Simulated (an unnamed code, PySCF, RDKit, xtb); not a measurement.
# SnPH2O+: a search for the lowest isomer, part 2 of 2

Given the formula SnPH2O+ (charge +1) and nothing else, which arrangement of the atoms is the most stable in the gas at 298.15 K, and what are its properties?

xtb, the unnamed code and PySCF; isolated molecules.

### Step 10. The final energy

Single points at CCSD(T)/def2-TZVPP on the refined geometries decide the order.

c557a, CCSD(T)/def2-TZVPP:

Contents of input.yaml:

```yaml
crystal:
  periodic: [false, false, false]
  atoms:
    - symbol: O
      position_ang: [-0.709789, -3.123592, 0.403603]
    - symbol: P
      position_ang: [0.060852, -1.665354, 0.679548]
    - symbol: Sn
      position_ang: [-1.121447, -3.195916, 2.452903]
    - symbol: H
      position_ang: [1.386909, -1.784844, 0.155288]
    - symbol: H
      position_ang: [-0.537748, -0.701765, -0.192630]
basis:
  gaussian: {orbitals: def2-TZVPP}
total_charge: 1
correlation: {method: ccsd_t, frozen_orbitals: {Sn: 4, O: 1, H: 0, P: 5}}
```

Launch:

```sh
$ dft run input.yaml --threads 1 --pin off --max-ram 2610MiB --events-out events.jsonl --progress --plain --runs-dir runs
```

Log, cut to the lines that bear on the results:

```text
Warning: RAYON_NUM_THREADS=1 ignored (pool sized by the plan → 1); use --threads N
Functional definition: HF
  name "HF"
[...]
1080 factors; integrals over basis functions are off by at most 1.4e-3 eV
[...]
mean field -17141.51464937 eV, -629.9390444286 hartree, gradient 2.5e-6 eV, S^2 0.000000; 0 other end points of the search recorded, 0 dependent functions left out
10 core orbitals not correlated: weight in the atoms' cores, before any rotation towards them, 1.000 or more for the frozen orbitals, at most 0.000 for the correlated occupied ones
reference -17141.51464937 eV, -629.9390444286 hartree; 13, 13 occupied and 128, 128 virtual orbitals, 1080 factors
second order -18.53901629 eV of doubles, -0.00000000 eV of singles
cycle   1  -17.95807322 eV  change    5.8e-1 eV  update   1.4e-1
[...]
cycle  12  -18.66171336 eV  change   -2.0e-5 eV  update   1.1e-5
perturbative correction -0.77658342 eV, -0.0285389142 hartree
Total energy: -17160.95294615 eV, -630.6533886593 hartree
```

Run time: 86 s. Hardware: 1 thread of Intel Xeon at 2.50GHz (Skylake/Cascade Lake), shared host; peak memory 1.1 GiB.

### Step 11. c175a at CCSD(T)/def2-TZVPP

Contents of input.yaml:

```yaml
crystal:
  periodic: [false, false, false]
  atoms:
    - {symbol: O, position_ang: [-0.708986, -1.434512, 0.634662]}
    - {symbol: P, position_ang: [0.905863, -2.240393, 0.900937]}
    - {symbol: Sn, position_ang: [-1.327548, -3.439903, 1.431384]}
    - {symbol: H, position_ang: [-0.791730, -0.518003, 0.979897]}
    - {symbol: H, position_ang: [0.956651, -2.751928, -0.451434]}
basis:
  gaussian: {orbitals: def2-TZVPP}
total_charge: 1
correlation: {method: ccsd_t, frozen_orbitals: {Sn: 4, O: 1, H: 0, P: 5}}
```

Launch:

```sh
$ dft run input.yaml --threads 1 --pin off --max-ram 2610MiB --events-out events.jsonl --progress --plain --runs-dir runs
```

Log, cut to the lines that bear on the results:

```text
Warning: RAYON_NUM_THREADS=1 ignored (pool sized by the plan → 1); use --threads N
Functional definition: HF
  name "HF"
[...]
1085 factors; integrals over basis functions are off by at most 1.1e-3 eV
[...]
mean field -17141.21322869 eV, -629.9279674229 hartree, gradient 3.3e-6 eV, S^2 0.000000; 1 other end points of the search recorded, 0 dependent functions left out
10 core orbitals not correlated: weight in the atoms' cores, before any rotation towards them, 1.000 or more for the frozen orbitals, at most 0.000 for the correlated occupied ones
reference -17141.21322869 eV, -629.9279674229 hartree; 13, 13 occupied and 128, 128 virtual orbitals, 1085 factors
second order -18.39425784 eV of doubles, -0.00000000 eV of singles
cycle   1  -18.05026773 eV  change    3.4e-1 eV  update   1.2e-1
[...]
cycle  13  -18.67133547 eV  change   -7.3e-6 eV  update   1.7e-5
perturbative correction -0.73973239 eV, -0.0271846638 hartree
Total energy: -17160.62429655 eV, -630.6413110094 hartree
```

It took 91 s on 1 thread of Intel Xeon at 2.50GHz (Skylake/Cascade Lake), shared host; peak memory 1.1 GiB.

### Step 12. Putting it together

Energies in kcal/mol from c557a; G adds the thermal terms to the CCSD(T)/def2-TZVPP energy.

```
label            SMILES     spin  PBE-D3(BJ)/def2-SVP  HF/def2-TZVPP  MP2/def2-TZVPP  CCSD(T)/def2-TZVPP    G  share at equilibrium     T1
c557a  [O]1[P@H2+][Sn]1  singlet                  0.0            0.0             0.0                 0.0  0.0                99.8 %  0.020
 c573  [O]1[P@H2+][Sn]1  singlet                  6.5            5.1             6.3                 5.1  3.6                 0.2 %  0.021
c175a  [OH]1[PH][Sn]1 ‡  singlet                  4.0            7.0            10.3                 7.6  7.7               < 0.1 %  0.018
```

‡ marks the bonded skeleton alone, with all bonds drawn single: no Lewis structure was assigned that passes a check against the bond lengths.

Lowest found: c557a, `[O]1[P@H2+][Sn]1`, a singlet of point group Cs. Bond lengths: O1–P2 1.672 Å, O1–Sn3 2.091 Å, P2–Sn3 2.624 Å, P2–H4 1.431 Å, P2–H5 1.431 Å. Angles: O1–P2–Sn3 52.8°, P2–O1–Sn3 87.7°, O1–Sn3–P2 39.6°, O1–P2–H4 107.1°, O1–P2–H5 107.1°, Sn3–P2–H4 128.1°, Sn3–P2–H5 128.0°, H4–P2–H5 102.7°.

```xyz
5

O    -0.7098   -3.1236    0.4036
P     0.0609   -1.6654    0.6795
Sn   -1.1214   -3.1959    2.4529
H     1.3869   -1.7848    0.1553
H    -0.5377   -0.7018   -0.1926
```

### Step 13. Density, orbitals and dipole (PBE0/def2-TZVPD)

Contents of input.yaml:

```yaml
basis:
  gaussian:
    orbitals: def2-TZVPD
crystal:
  periodic: [false, false, false]
  atoms:
    - {symbol: O, position_ang: [-0.709789, -3.123592, 0.403603]}
    - {symbol: P, position_ang: [0.060852, -1.665354, 0.679548]}
    - {symbol: Sn, position_ang: [-1.121447, -3.195916, 2.452903]}
    - {symbol: H, position_ang: [1.386909, -1.784844, 0.155288]}
    - {symbol: H, position_ang: [-0.537748, -0.701765, -0.192630]}
total_charge: 1
hamiltonian:
  xc: pbe0
output: {forces: true, orbitals: {seedname: orbitals}}
```

Launch:

```sh
$ dft run input.yaml --threads 1 --pin off --max-ram 2610MiB --events-out events.jsonl --progress --plain --runs-dir runs
```

Log, cut to the lines that bear on the results:

```text
Warning: RAYON_NUM_THREADS=1 ignored (pool sized by the plan → 1); use --threads N
Functional definition: PBE0
  name "PBE0"
[...]
1066 factors; their error is unknown
[...]
mean field -17188.93846480 eV, -631.6818375003 hartree, gradient 4.3e-5 eV, S^2 0.000000; 0 other end points of the search recorded, 0 dependent functions left out
[...]
reference -17188.93849899 eV, -631.6818387571 hartree; 23, 23 occupied and 134, 134 virtual orbitals, 1066 factors
Total energy: -17188.93849899 eV, -631.6818387571 hartree
Atom 0 at    -0.709789    -3.123592     0.403603 Å, force     0.468320     1.150736     0.988283 eV/Å
Atom 1 at     0.060852    -1.665354     0.679548 Å, force    -0.559463    -1.120978    -0.392974 eV/Å
Atom 2 at    -1.121447    -3.195916     2.452903 Å, force     0.326874     0.249135    -1.030230 eV/Å
Atom 3 at     1.386909    -1.784844     0.155288 Å, force    -0.411463     0.025815     0.164597 eV/Å
Atom 4 at    -0.537748    -0.701765    -0.192630 Å, force     0.175731    -0.304709     0.270323 eV/Å
Dipole moment:     0.091208     0.251239     0.277025 e Å
```

Run time: 13 s. Hardware: 1 thread of Intel Xeon at 2.50GHz (Skylake/Cascade Lake), shared host; peak memory 0.32 GiB.

### Step 14. Frequencies after a tight-binding relaxation (GFN2-xTB)

Contents of start.xyz:

```xyz
5
c557a
O     -0.709789    -3.123592     0.403603
P      0.060852    -1.665354     0.679548
Sn    -1.121447    -3.195916     2.452903
H      1.386909    -1.784844     0.155288
H     -0.537748    -0.701765    -0.192630
```

Launch:

```sh
$ xtb start.xyz --gfn 2 --ohess tight --chrg 1
```

Log, cut to the lines that bear on the results:

```text
* xtb version 6.7.1
[...]
          :  # basis functions                  26          :
[...]
          :  # electrons                        16          :
[...]
          :  Hamiltonian                  GFN2-xTB          :
[...]
          :  net charge                          1          :
          :  unpaired electrons                  0          :
[...]
   *** convergence criteria satisfied after 25 iterations ***
[...]
   *** GEOMETRY OPTIMIZATION CONVERGED AFTER 10 ITERATIONS ***
[...]
   *** convergence criteria satisfied after 3 iterations ***
[...]
         ::                     SUMMARY                     ::
         :::::::::::::::::::::::::::::::::::::::::::::::::::::
         :: total energy              -9.326115399967 Eh    ::
         :: gradient norm              0.000165465550 Eh/a0 ::
         :: HOMO-LUMO gap              2.816223239688 eV    ::
         ::.................................................::
         :: SCC energy                -9.347082315854 Eh    ::
         :: -> isotropic ES            0.078435119676 Eh    ::
         :: -> anisotropic ES         -0.026654264220 Eh    ::
         :: -> anisotropic XC          0.002877194585 Eh    ::
         :: -> dispersion             -0.002796357745 Eh    ::
         :: repulsion energy           0.020966915887 Eh    ::
         :: add. restraining           0.000000000000 Eh    ::
         :: total charge               1.000000000000 e     ::
         :::::::::::::::::::::::::::::::::::::::::::::::::::::
[...]
         8        2.0000           -0.5665777             -15.4174 (HOMO)
         9                         -0.4630828             -12.6011 (LUMO)
[...]
     #   Z          covCN         q      C6AA      α(0)
     1   8 O        1.569    -0.448    21.859     6.309
     2  15 P        3.445     0.422   142.823    21.468
     3  50 Sn       1.450     0.761   430.763    44.891
     4   1 H        0.976     0.133     1.511     1.921
     5   1 H        0.976     0.133     1.511     1.921
[...]
          | TOTAL ENERGY               -9.326115399952 Eh   |
          | TOTAL ENTHALPY             -9.301533974505 Eh   |
          | TOTAL FREE ENERGY          -9.337443347537 Eh   |
          | GRADIENT NORM               0.000165693433 Eh/α |
[...]
```

### Step 15. Electronic excitations (TD-CAM-B3LYP/def2-SVPD)

An in-house driver calls PySCF's response routines at TD-CAM-B3LYP/def2-SVPD; it has no typed input.

Log:

```text
coarse grid: 24568 points
cycle   1  E = -628.1596467772  dE = -1.914e+01  |g| = 2.838e+00  |ddm| = 9.118e+00
cycle   2  E = -563.0510711164  dE =  6.511e+01  |g| = 9.251e+00  |ddm| = 3.397e+01
cycle   3  E = -631.4964500927  dE = -6.845e+01  |g| = 7.094e-01  |ddm| = 3.312e+01
cycle   4  E = -631.5402483116  dE = -4.380e-02  |g| = 5.127e-01  |ddm| = 2.116e+00
cycle   5  E = -631.6210324781  dE = -8.078e-02  |g| = 1.852e-01  |ddm| = 7.210e-01
cycle   6  E = -631.6291079771  dE = -8.075e-03  |g| = 8.192e-02  |ddm| = 2.103e-01
cycle   7  E = -631.6309132364  dE = -1.805e-03  |g| = 1.547e-02  |ddm| = 1.011e-01
cycle   8  E = -631.6310213826  dE = -1.081e-04  |g| = 4.152e-03  |ddm| = 3.386e-02
cycle   9  E = -631.6310343131  dE = -1.293e-05  |g| = 1.752e-03  |ddm| = 1.142e-02
cycle  10  E = -631.6310373545  dE = -3.041e-06  |g| = 2.845e-04  |ddm| = 7.187e-03
final grid: 47928 points
cycle  11  E = -631.6310187544  dE = -5.388e-08  |g| = 2.217e-04  |ddm| = 9.883e-04
cycle  12  E = -631.6310187500  dE =  4.362e-09  |g| = 3.454e-04  |ddm| = 6.018e-04
cycle  13  E = -631.6310187738  dE = -2.378e-08  |g| = 5.635e-05  |ddm| = 2.981e-04
cycle  14  E = -631.6310187751  dE = -1.281e-09  |g| = 2.062e-05  |ddm| = 9.746e-05
cycle  15  E = -631.6310187756  dE = -5.074e-10  |g| = 4.933e-06  |ddm| = 8.353e-05
converged SCF energy = -631.6310187756

Static polarisability (au): isotropic 59.099, principal 45.080 45.371 86.846

Singlet excitations
state   eV       nm        f      main configurations
  1   3.0035    412.8   0.00043   H->L 0.99
  2   4.4288    279.9   0.10626   H->L+1 0.82, H-1->L 0.13
  3   5.0143    247.3   0.06989   H-1->L 0.51, H->L+2 0.33, H->L+1 0.10
  4   5.1941    238.7   0.04845   H-2->L 0.97
  5   5.3905    230.0   0.00732   H->L+2 0.61, H-1->L 0.31
  6   5.4658    226.8   0.00251   H-1->L+1 0.98
  7   6.2314    199.0   0.14360   H-2->L+1 0.93
  8   6.5663    188.8   0.00234   H-1->L+2 0.95

Triplet excitations (Tamm-Dancoff, eV): 2.7392 3.1500 4.0380
```

The roots found:

```
excited state  energy (eV)  strength
            1        3.003    0.0004
            2        4.429    0.1063
            3        5.014    0.0699
            4        5.194    0.0485
            5        5.391    0.0073
            6        5.466    0.0025
            7        6.231    0.1436
            8        6.566    0.0023
```

### Step 16. One electron fewer at the same geometry (PBE0/def2-TZVPD)

Edit input.yaml of step 13 so:

```diff
@@ -1,4 +1 @@
-basis:
-  gaussian:
-    orbitals: def2-TZVPD
 crystal:
@@ -11,5 +8,10 @@
     - {symbol: H, position_ang: [-0.537748, -0.701765, -0.192630]}
-total_charge: 1
+basis:
+  gaussian:
+    orbitals: def2-TZVPD
+magnetization:
+  spin_polarized: true
+  initial_magnetization: 1
+total_charge: 2
 hamiltonian:
-  xc: pbe0
-output: {forces: true, orbitals: {seedname: orbitals}}
+  xc: {name: PBE0}
```

Launch:

```sh
$ dft run input.yaml --threads 1 --pin off --max-ram 2610MiB --events-out events.jsonl --progress --plain --runs-dir runs
```

Log:

```text
Warning: RAYON_NUM_THREADS=1 ignored (pool sized by the plan → 1); use --threads N
Functional definition: PBE0
  name "PBE0"
  parameter a = 0.25
  parameter kappa = 0.804
  parameter beta = 0.06672455060314922
  exchange = (1 - a)*pbe_x(kappa = kappa, mu = beta*pi^2/3) + a*exact_x
  correlation = pbe_c(beta = beta)
1066 factors; their error is unknown
mean field evaluation 1: about -17134.5797 eV, gradient 9.9e1 eV
mean field evaluation 2: about -16862.7492 eV, gradient 1.8e2 eV
mean field evaluation 4: about -17173.1760 eV, gradient 1.4e1 eV
mean field evaluation 8: about -17174.0822 eV, gradient 9.6e-1 eV
mean field evaluation 16: about -17174.1975 eV, gradient 4.8e-3 eV
mean field -17174.19753727 eV, -631.1401184053 hartree, gradient 1.9e-5 eV, S^2 0.760967; 2 other end points of the search recorded, 0 dependent functions left out
reference -17174.19756986 eV, -631.1401196032 hartree; 23, 22 occupied and 134, 135 virtual orbitals, 1066 factors
Total energy: -17174.19756986 eV, -631.1401196032 hartree
```

Wall time 23 s (1 thread of Intel Xeon at 2.50GHz (Skylake/Cascade Lake), shared host); peak memory 0.41 GiB.

Difference from the parent: 14.74 eV.

### Step 17. One electron more at the same geometry (PBE0/def2-TZVPD)

Edit input.yaml of step 16 so:

```diff
@@ -14,4 +14,5 @@
   initial_magnetization: 1
-total_charge: 2
 hamiltonian:
-  xc: {name: PBE0}
+  xc: pbe0
+scf:
+  lower_state_search: "off"
```

Launch:

```sh
$ dft run input.yaml --threads 1 --pin off --max-ram 2610MiB --events-out events.jsonl --progress --plain --runs-dir runs
```

Log, cut to the lines that bear on the results:

```text
Warning: RAYON_NUM_THREADS=1 ignored (pool sized by the plan → 1); use --threads N
Functional definition: PBE0
  name "PBE0"
[...]
1066 factors; their error is unknown
[...]
mean field -17195.43655921 eV, -631.9206380656 hartree, gradient 2.8e-6 eV, S^2 0.755036; 0 other end points of the search recorded, 0 dependent functions left out
reference -17195.43659342 eV, -631.9206393226 hartree; 24, 23 occupied and 133, 134 virtual orbitals, 1066 factors
Total energy: -17195.43659342 eV, -631.9206393226 hartree
Checks for a lower state left out: stability, starts, cluster_reference, orbital_swaps, neighbouring_geometries, increment
```

Run time: 14 s. Hardware: 1 thread of Intel Xeon at 2.50GHz (Skylake/Cascade Lake), shared host; peak memory 0.41 GiB.

Parent less the species with the added electron: 6.50 eV.

### Step 18. The triplet at the same geometry (PBE0/def2-TZVPD)

Edit input.yaml of step 17 so:

```diff
@@ -11,8 +11,7 @@
     orbitals: def2-TZVPD
+total_charge: 1
 magnetization:
   spin_polarized: true
-  initial_magnetization: 1
+  initial_magnetization: 2
 hamiltonian:
-  xc: pbe0
-scf:
-  lower_state_search: "off"
+  xc: {name: PBE0}
```

Launch:

```sh
$ dft run input.yaml --threads 1 --pin off --max-ram 2610MiB --events-out events.jsonl --progress --plain --runs-dir runs
```

Log:

```text
Warning: RAYON_NUM_THREADS=1 ignored (pool sized by the plan → 1); use --threads N
Functional definition: PBE0
  name "PBE0"
  parameter a = 0.25
  parameter kappa = 0.804
  parameter beta = 0.06672455060314922
  exchange = (1 - a)*pbe_x(kappa = kappa, mu = beta*pi^2/3) + a*exact_x
  correlation = pbe_c(beta = beta)
1066 factors; their error is unknown
mean field evaluation 1: about -17157.1877 eV, gradient 8.0e1 eV
mean field evaluation 2: about -16914.1146 eV, gradient 1.7e2 eV
mean field evaluation 4: about -17184.6330 eV, gradient 1.8e1 eV
mean field evaluation 8: about -17186.1251 eV, gradient 9.6e-1 eV
mean field evaluation 16: about -17186.2392 eV, gradient 6.3e-3 eV
mean field evaluation 32: about -17186.2392 eV, gradient 1.8e-5 eV
mean field -17186.23919508 eV, -631.5826411677 hartree, gradient 1.8e-5 eV, S^2 2.014805; 6 other end points of the search recorded, 0 dependent functions left out
reference -17186.23923193 eV, -631.5826425221 hartree; 24, 22 occupied and 133, 135 virtual orbitals, 1066 factors
Total energy: -17186.23923193 eV, -631.5826425221 hartree
```

Run time: 39 s. Hardware: 1 thread of Intel Xeon at 2.50GHz (Skylake/Cascade Lake), shared host; peak memory 0.42 GiB.

It lies 2.70 eV above the singlet.

### Step 19. Stability of the closed-shell solution (PBE0/def2-SVP)

Contents of geometry.xyz:

```xyz
5
H2OPSn
O     -0.709789    -3.123592     0.403603
P      0.060852    -1.665354     0.679548
Sn    -1.121447    -3.195916     2.452903
H      1.386909    -1.784844     0.155288
H     -0.537748    -0.701765    -0.192630
```

Contents of input.py:

```python
# [O]1[P@H2+][Sn]1
from pyscf import gto, dft

system = gto.M(
    atom='geometry.xyz',
    verbose=3,
    basis='def2-svp',
    ecp={'Sn': 'def2-svp'},
    charge=1,
    max_memory=1860,
)

calc0 = dft.RKS(system, xc='pbe0')
calc0 = calc0.density_fit(auxbasis='def2-universal-jkfit')
calc0.max_cycle = 100
calc0.grids.level = 3
calc0.kernel()
if not calc0.converged:
    calc0 = calc0.newton().run(calc0.mo_coeff, calc0.mo_occ)

etot = calc0.e_tot
print(f'total energy: {etot:.8f} hartree')
mo_i, mo_e, stable_i, stable_e = calc0.stability(internal=True, external=True, return_status=True)
print('stable: internal', stable_i, 'external', stable_e)
```

Launch:

```sh
$ OMP_NUM_THREADS=1 python input.py
```

Log:

```text
converged SCF energy = -631.452782919627
total energy: -631.45278292 hartree
<class 'pyscf.df.df_jk.DFRKS'> wavefunction is stable in the internal stability analysis
<class 'pyscf.df.df_jk.DFRKS'> wavefunction is stable in the real -> complex stability analysis
<class 'pyscf.df.df_jk.DFRKS'> wavefunction is stable in the RHF/RKS -> UHF/UKS stability analysis
stable: internal True external True
```

### Step 20. Results

What follows sums up all 2 parts.

| quantity | value |
| --- | --- |
| lowest structure found | [O]1[P@H2+][Sn]1, singlet, Cs |
| next finalist | [O]1[P@H2+][Sn]1, singlet, 3.6 kcal/mol higher in G |
| share at equilibrium, among the finalists | 99.8 % |
| funnel | 29 starts, 17 minima at GFN2-xTB, 8 screening runs, 1 rescued, 4 relaxed, 3 ranked |
| harmonic wavenumbers, lowest and highest (PBE-D3(BJ)/def2-SVP) | 239 and 2398 cm⁻¹ |
| rotational constants, same geometry | 0.6542, 0.08149, 0.07407 cm⁻¹ |
| HOMO energy (PBE0/def2-TZVPD) | -12.65 eV |
| LUMO energy (PBE0/def2-TZVPD) | -8.38 eV |
| HOMO–LUMO gap (PBE0/def2-TZVPD) | 4.27 eV |
| lowest excitation (TD-CAM-B3LYP/def2-SVPD) | 3.00 eV (f = 0.000) |
| strongest of the states computed, same level | 6.23 eV (f = 0.144) |
| lowest triplet excitation, same level, Tamm-Dancoff | 2.74 eV |
| vertical ionisation energy | 14.74 eV |
| vertical recombination energy (electron added) | 6.50 eV |
| vertical triplet less singlet | +2.70 eV |

In words: The search ends on `[O]1[P@H2+][Sn]1`. The next finalist is drawn with the same bonds. PBE-D3(BJ)/def2-SVP, HF/def2-TZVPP and MP2/def2-TZVPP already put its bonding pattern lowest among the structures in one piece. A large T1 diagnostic among the finalists warns that one reference determinant may not suffice. It concerns: the winner; the finalist [O]1[P@H2+][Sn]1 (singlet). Spin-orbit coupling, which matters for elements this heavy, is left out. 2 minima inside the window were never screened. The search is not exhaustive (a finite list of starts, one conformer a finalist), so a lower isomer can't be ruled out.
